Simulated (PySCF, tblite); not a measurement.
# C₄H₁₇ClNO₂PSi₂, an adsorbate on a surface model (Si site with back bonds O[SiH3], C, Cl): infrared bands, NMR shifts and interaction energy

Wanted: the infrared bands, NMR shifts and interaction energy for `C[Si](N)(Cl)O[SiH3]` with `CP(C)(C)=O`.

Programs: tblite 0.8.0 and PySCF 2.14.0. All values are calculated, for the isolated system unless a continuum is named. Atoms count from 0, parts from 1.

## Step 1: Starting point

28 atoms, charge 0, multiplicity 1; geometry: rigid parts in contact. Parts: 1 = atoms 0–13, `C[Si](N)(Cl)O[SiH3]`, charge 0; 2 = atoms 14–27, `CP(C)(C)=O`, charge 0.

## Step 2: Bringing the parts together with GFN1-xTB

Job settings and geometry (Å):

```
{"job": {"kind": "dock", "xc": "GFN1-xTB", "basis": "xTB"}, "charge": 0, "multiplicity": 1, "parts": [{"atoms": "0-13", "charge": 0, "multiplicity": 1}, {"atoms": "14-27", "charge": 0, "multiplicity": 1}]}
Si     0.035327     0.271555    -0.857439
O     -0.786733    -0.256354     0.506884
Si    -1.604701    -0.754742     1.835537
C      1.440728     1.408444    -0.207096
Cl    -1.178366     1.298234    -2.092504
N      0.611698    -1.120161    -1.682572
H     -2.960782    -0.254794     1.740904
H     -1.588619    -2.203803     1.857847
H     -0.935584    -0.214786     3.001800
H      2.064656     1.809146    -1.012245
H      2.120054     0.883678     0.472124
H      1.066257     2.273987     0.347724
H      0.716962    -1.207921    -2.678612
H      0.999102    -1.932481    -1.232352
C      2.783550    -2.021220    -4.472105
P      2.393734    -0.615608    -5.586415
C      2.258504     0.879875    -4.530748
C      3.853257    -0.373359    -6.673048
O      1.157008    -0.855606    -6.366419
H      1.953485    -2.183364    -3.784231
H      3.687705    -1.850240    -3.890973
H      2.913693    -2.929659    -5.060494
H      1.422368     0.763182    -3.841438
H      2.059651     1.751378    -5.154267
H      3.162443     1.063969    -3.953379
H      3.681105     0.479197    -7.330104
H      3.993962    -1.255393    -7.297829
H      4.766941    -0.198452    -6.108271
```

Method: GFN1-xTB search for minima from random contacts, gas phase.

On the command line:

```sh
> OMP_NUM_THREADS=1 python cluster_run.py task.json out
```

One launch serves the whole session: the jobs run in the order shown.

**Question.** The jobs that follow are: GFN1-xTB harmonic vibrations, gas phase; GIAO PBE0/pcSseg-1 NMR shielding, non-relativistic, gas phase; PBE0-D3(BJ)/def2-SVP interaction energy, counterpoise and uncorrected, gas phase; B3LYP-D3(0)/6-31+G* interaction energy, counterpoise and uncorrected, gas phase; PBE0-D3(BJ)/def2-SVP interaction energy, counterpoise and uncorrected, gas phase. Predict: binding energy (GFN1-xTB); strongest single infrared mode (GFN1-xTB); shieldings of C, H (PBE0/pcSseg-1); largest proton shift on binding; interaction energy, counterpoise (PBE0-D3(BJ)/def2-SVP); superposition error; binding energy (with deformation); ΔG of binding, 298 K, 1 atm (xTB thermal terms). Thermal terms come from harmonic xTB runs on each species.

**Answer**, as computed:

| quantity | value |
| --- | --- |
| binding energy (GFN1-xTB) | -4.54 kcal/mol |
| strongest single infrared mode (GFN1-xTB) | 862 cm⁻¹ |
| shieldings of C, H (PBE0/pcSseg-1) | C16 165.4, C17 165.7, C14 166.4, C3 177.2, H6 26.7, H7 26.7, H8 26.8, H12 28.9 ppm and more |
| largest proton shift on binding | H12, +1.73 ppm |
| interaction energy, counterpoise (PBE0-D3(BJ)/def2-SVP) | -7.50 kcal/mol |
| superposition error | 4.07 kcal/mol |
| binding energy (with deformation) | -7.37 kcal/mol |
| ΔG of binding, 298 K, 1 atm (xTB thermal terms) | +5.3 kcal/mol |
| range of the interaction energy over the runs of this table | -8.15 to -7.50 kcal/mol |

At its xTB geometry the search ends with the contact H12···O18 (hydrogen bond, 2.36 Å); 4 starts can't prove it the lowest minimum. At GFN1-xTB the lowest mode is imaginary (29i cm⁻¹), so the geometry is not a minimum there. On binding (GIAO PBE0/pcSseg-1 NMR shielding, non-relativistic, gas phase), H12 moves most among the protons, 1.73 ppm downfield. Of the attraction, orbital 43 %, electrostatic 33 %, dispersion 23 %; Pauli repulsion takes back 3.93 kcal/mol. The terms sum to the uncorrected energy, so the orbital term holds the superposition error. The superposition error is 54 % of the corrected value, so this basis is small for the task. With harmonic xTB thermal terms the free energy of binding in the gas phase is about +5.3 kcal/mol; soft modes make that rough, and the xTB geometry has an imaginary mode. The geometry is that of tight binding, not a minimum at this level, so the binding values are rough. The interaction energy runs from -8.15 (minimum 2 of the search, PBE0-D3(BJ)/def2-SVP) to -7.50 kcal/mol (PBE0-D3(BJ)/def2-SVP). A capped cluster stands for the solid here, so long-range fields and strain are missing, and bands or shifts of the capping hydrogens have no counterpart in it.

Time and hardware: on one thread of Intel Xeon at 2.7 GHz, PBE0/pcSseg-1 NMR shielding in PySCF, 4.6 min. Time covers all that its run computed. The hosts were shared with other jobs.
